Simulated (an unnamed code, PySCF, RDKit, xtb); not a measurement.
# Which structure has the formula C4H10Te?, part 2 of 2

Given the formula C4H10Te and nothing else, which arrangement of the atoms is the most stable in the gas at 298.15 K, and what are its properties?

xtb, the unnamed code and PySCF; isolated molecules. Earlier steps stand in the parts before.

### 11 c599c at CCSD(T)/def2-SVP

File input.yaml:

```yaml
crystal:
  periodic: [false, false, false]
  atoms:
    - {symbol: C, position_ang: [1.046061, 1.989637, 1.693640]}
    - {symbol: C, position_ang: [1.450453, 0.835178, 0.770986]}
    - {symbol: C, position_ang: [0.720257, -0.461854, 1.133646]}
    - {symbol: C, position_ang: [1.314368, 1.193980, -0.713605]}
    - {symbol: Te, position_ang: [-0.719887, 1.631312, -1.450083]}
    - {symbol: H, position_ang: [1.225083, 1.732019, 2.757025]}
    - {symbol: H, position_ang: [1.617761, 2.913176, 1.466749]}
    - {symbol: H, position_ang: [-0.033959, 2.220593, 1.576760]}
    - {symbol: H, position_ang: [2.543431, 0.656496, 0.914472]}
    - {symbol: H, position_ang: [1.033323, -1.304042, 0.482493]}
    - {symbol: H, position_ang: [0.921196, -0.751399, 2.184838]}
    - {symbol: H, position_ang: [-0.377322, -0.335464, 1.022049]}
    - {symbol: H, position_ang: [1.873263, 2.119464, -0.958770]}
    - {symbol: H, position_ang: [1.693358, 0.389239, -1.372531]}
    - {symbol: H, position_ang: [-1.111923, 0.004791, -1.622883]}
basis:
  gaussian: {orbitals: def2-SVP}
correlation: {method: ccsd_t, frozen_orbitals: {C: 1, H: 0, Te: 4}}
```

Started as:

```sh
$ dft run input.yaml --threads 2 --pin off --max-ram 4350MiB --events-out events.jsonl --progress --plain --runs-dir runs
```

Standard output, shortened:

```text
Warning: RAYON_NUM_THREADS=2 ignored (pool sized by the plan → 2); use --threads N
Functional definition: HF
  name "HF"
[...]
1442 factors; integrals over basis functions are off by at most 1.2e-3 eV
[...]
mean field -11541.97341947 eV, -424.1596997350 hartree, gradient 4.7e-7 eV, S^2 0.000000; 0 other end points of the search recorded, 0 dependent functions left out
8 core orbitals not correlated: weight in the atoms' cores, before any rotation towards them, 1.000 or more for the frozen orbitals, at most 0.000 for the correlated occupied ones
reference -11541.97341947 eV, -424.1596997350 hartree; 21, 21 occupied and 103, 103 virtual orbitals, 1442 factors
second order -19.36121602 eV of doubles, -0.00000000 eV of singles
cycle   1  -20.53954676 eV  change    -1.2e0 eV  update   9.7e-2
[...]
cycle   8  -21.20433131 eV  change    5.2e-6 eV  update   3.7e-5
perturbative correction -0.66664134 eV, -0.0244986175 hartree
Total energy: -11563.84439212 eV, -424.9634431552 hartree
```

It took 75 s on 2 threads of Arm Neoverse N1, shared host; peak memory 1.1 GiB.

### 12 Free energies and the winner

Energies in kcal/mol from c620a; G adds the thermal terms to the CCSD(T)/def2-SVP + MP2/def2-TZVPP - MP2/def2-SVP energy. The columns left of the relaxed level are at the tight-binding geometries.

```csv
label,SMILES,spin,GFN2-xTB,HF/STO-3G,r2SCAN-D4/def2-SVP,PBE-D3(BJ)/def2-SVP,HF/def2-SVP,MP2/def2-SVP,CCSD(T)/def2-SVP + MP2/def2-TZVPP - MP2/def2-SVP,G,share at equilibrium,T1
c620a,CC(C)(C)[TeH],singlet,0.0,0.0,0.0,0.0,0.0,0.0,0.0,0.0,76.9 %,0.008
c599b,CC(C)C[TeH],singlet,1.4,-3.0,1.1,0.7,-0.9,1.9,1.4,1.1,11.6 %,0.008
c599c,CC(C)C[TeH],singlet,0.9,-2.6,1.1,0.3,-0.4,1.9,1.4,1.2,10.4 %,0.008
c363b,CC[C@H](C)[TeH],singlet,2.3,-0.5,2.0,1.2,0.9,2.9,2.7,2.6,1.0 %,0.008
```

Lowest found: c620a, `CC(C)(C)[TeH]`, a singlet of point group Cs. Bond lengths: C1–C2 1.529 Å, C2–C3 1.532 Å, C2–C4 1.529 Å, C2–Te5 2.247 Å, C1–H6 1.107 Å, C1–H7 1.114 Å, C1–H8 1.108 Å, C3–H9 1.109 Å, C3–H10 1.109 Å, C3–H11 1.112 Å, C4–H12 1.107 Å, C4–H13 1.108 Å, C4–H14 1.114 Å, Te5–H15 1.683 Å. Some angles: C1–C2–C3 111.1°, C1–C2–C4 111.4°, C1–C2–Te5 109.0°, C3–C2–C4 111.1°, C3–C2–Te5 105.0°, C4–C2–Te5 109.0°, C2–C1–H6 111.9°, C2–C1–H7 109.3°, C2–C1–H8 111.9°, C2–C3–H9 112.0°.

```xyz
15

C    -0.4476   -0.0798   -0.8170
C     1.0624   -0.3210   -0.8421
C     1.8198    0.8539   -0.2155
C     1.4279   -1.6396   -0.1590
Te    1.7553   -0.3887   -2.9780
H    -0.7230    0.8639   -1.3268
H    -0.7923   -0.0138    0.2404
H    -1.0060   -0.9068   -1.2988
H     2.9181    0.7038   -0.2461
H     1.5816    1.8151   -0.7146
H     1.5261    0.9513    0.8531
H     2.5181   -1.8316   -0.1896
H     0.9134   -2.5030   -0.6257
H     1.1147   -1.6000    0.9094
H     0.7766   -1.7118   -3.3316
```

### 13 Density, orbitals and dipole (PBE0/def2-SVPD)

File input.yaml:

```yaml
crystal:
  periodic: [false, false, false]
  atoms:
    - {symbol: C, position_ang: [-0.447580, -0.079798, -0.816958]}
    - {symbol: C, position_ang: [1.062423, -0.320991, -0.842066]}
    - {symbol: C, position_ang: [1.819787, 0.853931, -0.215495]}
    - {symbol: C, position_ang: [1.427925, -1.639617, -0.159016]}
    - {symbol: Te, position_ang: [1.755315, -0.388672, -2.977983]}
    - {symbol: H, position_ang: [-0.722993, 0.863876, -1.326811]}
    - {symbol: H, position_ang: [-0.792317, -0.013780, 0.240382]}
    - {symbol: H, position_ang: [-1.005985, -0.906843, -1.298844]}
    - {symbol: H, position_ang: [2.918089, 0.703761, -0.246057]}
    - {symbol: H, position_ang: [1.581613, 1.815122, -0.714618]}
    - {symbol: H, position_ang: [1.526130, 0.951257, 0.853069]}
    - {symbol: H, position_ang: [2.518126, -1.831576, -0.189632]}
    - {symbol: H, position_ang: [0.913367, -2.503014, -0.625707]}
    - {symbol: H, position_ang: [1.114665, -1.599993, 0.909382]}
    - {symbol: H, position_ang: [0.776618, -1.711843, -3.331622]}
basis:
  gaussian: {orbitals: def2-SVPD}
hamiltonian: {xc: pbe0}
output: {forces: true, orbitals: {seedname: orbitals}}
```

Started as:

```sh
$ dft run input.yaml --threads 2 --pin off --max-ram 4350MiB --events-out events.jsonl --progress --plain --runs-dir runs
```

Standard output, shortened:

```text
Warning: RAYON_NUM_THREADS=2 ignored (pool sized by the plan → 2); use --threads N
Functional definition: PBE0
  name "PBE0"
[...]
1741 factors; their error is unknown
[...]
mean field -11596.49542165 eV, -426.1633463589 hartree, gradient 1.6e-5 eV, S^2 0.000000; 0 other end points of the search recorded, 0 dependent functions left out
[...]
reference -11596.49547611 eV, -426.1633483601 hartree; 29, 29 occupied and 166, 166 virtual orbitals, 1741 factors
[...]
Atom 10 at     1.526130     0.951257     0.853069 Å, force     0.074697    -0.032322    -0.289919 eV/Å
Atom 11 at     2.518126    -1.831576    -0.189632 Å, force    -0.316897     0.068539     0.003862 eV/Å
Atom 12 at     0.913367    -2.503014    -0.625707 Å, force     0.144003     0.259603     0.124370 eV/Å
Atom 13 at     1.114665    -1.599993     0.909382 Å, force     0.085561    -0.001950    -0.296154 eV/Å
Atom 14 at     0.776618    -1.711843    -3.331622 Å, force     0.173108     0.224012     0.039171 eV/Å
Dipole moment:    -0.110840     0.003460     0.324095 e Å
```

Wall time 16 s (2 threads of Arm Neoverse N1, shared host); peak memory 0.6 GiB.

### 14 Frequencies after a tight-binding relaxation (GFN2-xTB)

File start.xyz:

```xyz
15
c620a
C     -0.447580    -0.079798    -0.816958
C      1.062423    -0.320991    -0.842066
C      1.819787     0.853931    -0.215495
C      1.427925    -1.639617    -0.159016
Te     1.755315    -0.388672    -2.977983
H     -0.722993     0.863876    -1.326811
H     -0.792317    -0.013780     0.240382
H     -1.005985    -0.906843    -1.298844
H      2.918089     0.703761    -0.246057
H      1.581613     1.815122    -0.714618
H      1.526130     0.951257     0.853069
H      2.518126    -1.831576    -0.189632
H      0.913367    -2.503014    -0.625707
H      1.114665    -1.599993     0.909382
H      0.776618    -1.711843    -3.331622
```

Started as:

```sh
$ xtb start.xyz --gfn 2 --ohess tight
```

Standard output, shortened:

```text
[...]
         ::                     SUMMARY                     ::
         :::::::::::::::::::::::::::::::::::::::::::::::::::::
         :: total energy             -16.743365055072 Eh    ::
         :: gradient norm              0.000020411950 Eh/a0 ::
         :: HOMO-LUMO gap              4.079759500849 eV    ::
         ::.................................................::
         :: SCC energy               -16.948751764580 Eh    ::
         :: -> isotropic ES            0.003298745738 Eh    ::
         :: -> anisotropic ES          0.003805284658 Eh    ::
         :: -> anisotropic XC          0.003543880161 Eh    ::
         :: -> dispersion             -0.010731676039 Eh    ::
         :: repulsion energy           0.205386709508 Eh    ::
         :: add. restraining           0.000000000000 Eh    ::
         :: total charge              -0.000000000000 e     ::
         :::::::::::::::::::::::::::::::::::::::::::::::::::::
[...]
          | TOTAL ENERGY              -16.743365055070 Eh   |
          | TOTAL ENTHALPY            -16.608587856403 Eh   |
          | TOTAL FREE ENERGY         -16.649781248054 Eh   |
          | GRADIENT NORM               0.000020408155 Eh/α |
[...]
```

### 15 Electronic excitations (TD-PBE0/def2-SVPD)

An in-house driver calls PySCF's response routines at TD-PBE0/def2-SVPD; it has no typed input.

Standard output:

```text
coarse grid: 53472 points
cycle   1  E = -424.0034833804  dE = -2.624e+01  |g| = 3.008e+00  |ddm| = 5.994e+01
cycle   2  E = -419.4076402385  dE =  4.596e+00  |g| = 3.772e+00  |ddm| = 8.878e+01
cycle   3  E = -425.6349712413  dE = -6.227e+00  |g| = 1.109e+00  |ddm| = 8.644e+01
cycle   4  E = -426.0990822329  dE = -4.641e-01  |g| = 4.732e-01  |ddm| = 3.388e+00
cycle   5  E = -426.1407882054  dE = -4.171e-02  |g| = 2.858e-01  |ddm| = 1.589e+00
cycle   6  E = -426.1615008490  dE = -2.071e-02  |g| = 7.956e-02  |ddm| = 9.595e-01
cycle   7  E = -426.1632964389  dE = -1.796e-03  |g| = 1.941e-02  |ddm| = 3.094e-01
cycle   8  E = -426.1633889487  dE = -9.251e-05  |g| = 3.343e-03  |ddm| = 3.891e-02
cycle   9  E = -426.1633919053  dE = -2.957e-06  |g| = 8.544e-04  |ddm| = 1.432e-02
final grid: 112600 points
cycle  10  E = -426.1634149789  dE = -8.726e-08  |g| = 8.991e-04  |ddm| = 1.278e-02
cycle  11  E = -426.1634148673  dE =  1.117e-07  |g| = 1.104e-03  |ddm| = 7.132e-03
cycle  12  E = -426.1634152202  dE = -3.530e-07  |g| = 1.354e-04  |ddm| = 3.216e-03
cycle  13  E = -426.1634152248  dE = -4.541e-09  |g| = 3.028e-05  |ddm| = 2.458e-04
cycle  14  E = -426.1634152251  dE = -2.807e-10  |g| = 4.221e-06  |ddm| = 1.417e-04
converged SCF energy = -426.1634152251

Static polarisability (au): isotropic 96.796, principal 87.726 88.512 114.150

Singlet excitations
state   eV       nm        f      main configurations
  1   3.6359    341.0   0.00041   H->L 0.99
  2   4.7371    261.7   0.02146   H->L+1 0.98
  3   5.7997    213.8   0.05199   H->L+2 0.89
  4   5.9211    209.4   0.00473   H->L+3 0.91
  5   5.9892    207.0   0.09887   H-1->L 0.74, H->L+4 0.13, H-1->L+1 0.08
  6   6.2086    199.7   0.01332   H->L+4 0.85
  7   6.2961    196.9   0.11633   H->L+5 0.97
  8   6.8410    181.2   0.26219   H-1->L+1 0.77

Triplet excitations (Tamm-Dancoff, eV): 3.1412 4.2202 4.6331
```

The roots found:

```csv
excited state,energy (eV),strength
1,3.636,0.0004
2,4.737,0.0215
3,5.800,0.0520
4,5.921,0.0047
5,5.989,0.0989
6,6.209,0.0133
7,6.296,0.1163
8,6.841,0.2622
```

### 16 The cation at the same geometry (PBE0/def2-SVPD)

Edit input.yaml of step 13 so:

```diff
@@ -19,4 +19,9 @@
 basis:
-  gaussian: {orbitals: def2-SVPD}
-hamiltonian: {xc: pbe0}
-output: {forces: true, orbitals: {seedname: orbitals}}
+  gaussian:
+    orbitals: def2-SVPD
+total_charge: 1
+magnetization:
+  spin_polarized: true
+  initial_magnetization: 1
+hamiltonian:
+  xc: {name: PBE0}
```

Started as:

```sh
$ dft run input.yaml --threads 2 --pin off --max-ram 4350MiB --events-out events.jsonl --progress --plain --runs-dir runs
```

Standard output, shortened:

```text
Warning: RAYON_NUM_THREADS=2 ignored (pool sized by the plan → 2); use --threads N
[... 2 set-up lines as earlier in the session ...]
[...]
1741 factors; their error is unknown
[...]
mean field -11588.54063696 eV, -425.8710134134 hartree, gradient 4.9e-5 eV, S^2 0.755299; 0 other end points of the search recorded, 0 dependent functions left out
reference -11588.54067474 eV, -425.8710148016 hartree; 29, 28 occupied and 166, 167 virtual orbitals, 1741 factors
Total energy: -11588.54067474 eV, -425.8710148016 hartree
```

Wall time 22 s (2 threads of Arm Neoverse N1, shared host); peak memory 0.76 GiB.

Difference from the parent: 7.95 eV.

### 17 The anion at the same geometry (PBE0/def2-SVPD)

Edit input.yaml of step 16 so:

```diff
@@ -21,3 +21,3 @@
     orbitals: def2-SVPD
-total_charge: 1
+total_charge: -1
 magnetization:
@@ -26,2 +26,4 @@
 hamiltonian:
-  xc: {name: PBE0}
+  xc: pbe0
+scf:
+  lower_state_search: off
```

Started as:

```sh
$ dft run input.yaml --threads 2 --pin off --max-ram 4350MiB --events-out events.jsonl --progress --plain --runs-dir runs
```

Standard output, shortened:

```text
Warning: RAYON_NUM_THREADS=2 ignored (pool sized by the plan → 2); use --threads N
[... 2 set-up lines as earlier in the session ...]
[...]
1741 factors; their error is unknown
[...]
mean field -11595.91031898 eV, -426.1418442321 hartree, gradient 3.7e-6 eV, S^2 0.753034; 0 other end points of the search recorded, 0 dependent functions left out
reference -11595.91038363 eV, -426.1418466082 hartree; 30, 29 occupied and 165, 166 virtual orbitals, 1741 factors
Total energy: -11595.91038363 eV, -426.1418466082 hartree
Checks for a lower state left out: stability, starts, cluster_reference, orbital_swaps, neighbouring_geometries, increment
```

Wall time 17 s (2 threads of Arm Neoverse N1, shared host); peak memory 0.69 GiB.

Parent less the species with the added electron: -0.59 eV. The extra electron isn't bound at this geometry, so the number measures the basis, not the molecule.

### 18 The triplet at the same geometry (PBE0/def2-SVPD)

File input.yaml:

```yaml
crystal:
  periodic: [false, false, false]
  atoms:
    - symbol: C
      position_ang: [-0.447580, -0.079798, -0.816958]
    - symbol: C
      position_ang: [1.062423, -0.320991, -0.842066]
    - symbol: C
      position_ang: [1.819787, 0.853931, -0.215495]
    - symbol: C
      position_ang: [1.427925, -1.639617, -0.159016]
    - symbol: Te
      position_ang: [1.755315, -0.388672, -2.977983]
    - symbol: H
      position_ang: [-0.722993, 0.863876, -1.326811]
    - symbol: H
      position_ang: [-0.792317, -0.013780, 0.240382]
    - symbol: H
      position_ang: [-1.005985, -0.906843, -1.298844]
    - symbol: H
      position_ang: [2.918089, 0.703761, -0.246057]
    - symbol: H
      position_ang: [1.581613, 1.815122, -0.714618]
    - symbol: H
      position_ang: [1.526130, 0.951257, 0.853069]
    - symbol: H
      position_ang: [2.518126, -1.831576, -0.189632]
    - symbol: H
      position_ang: [0.913367, -2.503014, -0.625707]
    - symbol: H
      position_ang: [1.114665, -1.599993, 0.909382]
    - symbol: H
      position_ang: [0.776618, -1.711843, -3.331622]
basis:
  gaussian:
    orbitals: def2-SVPD
magnetization:
  spin_polarized: true
  initial_magnetization: 2
hamiltonian:
  xc: {name: PBE0}
```

Started as:

```sh
$ dft run input.yaml --threads 2 --pin off --max-ram 4350MiB --events-out events.jsonl --progress --plain --runs-dir runs
```

Standard output, shortened:

```text
Warning: RAYON_NUM_THREADS=2 ignored (pool sized by the plan → 2); use --threads N
[... 2 set-up lines as earlier in the session ...]
[...]
1741 factors; their error is unknown
[...]
mean field -11593.26750220 eV, -426.0447225067 hartree, gradient 5.8e-5 eV, S^2 2.005845; 4 other end points of the search recorded, 0 dependent functions left out
reference -11593.26756401 eV, -426.0447247784 hartree; 30, 28 occupied and 165, 167 virtual orbitals, 1741 factors
Total energy: -11593.26756401 eV, -426.0447247784 hartree
```

Wall time 28 s (2 threads of Arm Neoverse N1, shared host); peak memory 0.77 GiB.

It lies 3.23 eV above the singlet.

### 19 What came out

What follows sums up all 2 parts.

```
                                                      quantity                                                                     value
                                        lowest structure found                                                CC(C)(C)[TeH], singlet, Cs
                                                 next finalist                            CC(C)C[TeH], singlet, 1.1 kcal/mol higher in G
                     share at equilibrium, among the finalists                                                                    76.9 %
                                                        funnel  54 starts, 52 minima at GFN2-xTB, 16 screening runs, 6 relaxed, 4 ranked
harmonic wavenumbers, lowest and highest (PBE-D3(BJ)/def2-SVP)                                                         140 and 3077 cm⁻¹
                           rotational constants, same geometry                                             0.1463, 0.04991, 0.04952 cm⁻¹
                                dipole moment (PBE0/def2-SVPD)                                                                    1.65 D
                                  HOMO energy (PBE0/def2-SVPD)                                                                  -5.96 eV
                                  LUMO energy (PBE0/def2-SVPD)                                                                  -0.86 eV
                                HOMO–LUMO gap (PBE0/def2-SVPD)                                                                   5.10 eV
                         lowest excitation (TD-PBE0/def2-SVPD)                                                       3.64 eV (f = 0.000)
                  strongest of the states computed, same level                                                       6.84 eV (f = 0.262)
           lowest triplet excitation, same level, Tamm-Dancoff                                                                   3.14 eV
                                    vertical ionisation energy                                                                   7.95 eV
                                    vertical electron affinity                        -0.59 eV (unbound: the value depends on the basis)
                                 vertical triplet less singlet                                                                  +3.23 eV
```

In words: The search ends on `CC(C)(C)[TeH]`. Its margin of 1.1 kcal/mol is inside the likely error of CCSD(T)/def2-SVP + MP2/def2-TZVPP - MP2/def2-SVP with harmonic terms (about 1.5 kcal/mol), so the order of the first two is not settled. GFN2-xTB, r2SCAN-D4/def2-SVP, PBE-D3(BJ)/def2-SVP and MP2/def2-SVP already put its bonding pattern lowest among the structures in one piece; HF/STO-3G favours the singlet CCC[Te]C (c979b, not a finalist); HF/def2-SVP favours the singlet CC(C)C[TeH]. Spin-orbit coupling, which matters for elements this heavy, is left out. 4 minima inside the window were never screened. The search is not exhaustive (a finite list of starts, one conformer a finalist), so a lower isomer can't be ruled out. Patterns outside the rules of the enumeration were met only by chance. The lowest isomer need not be the one that is made and kept in a bottle, which depends on barriers.
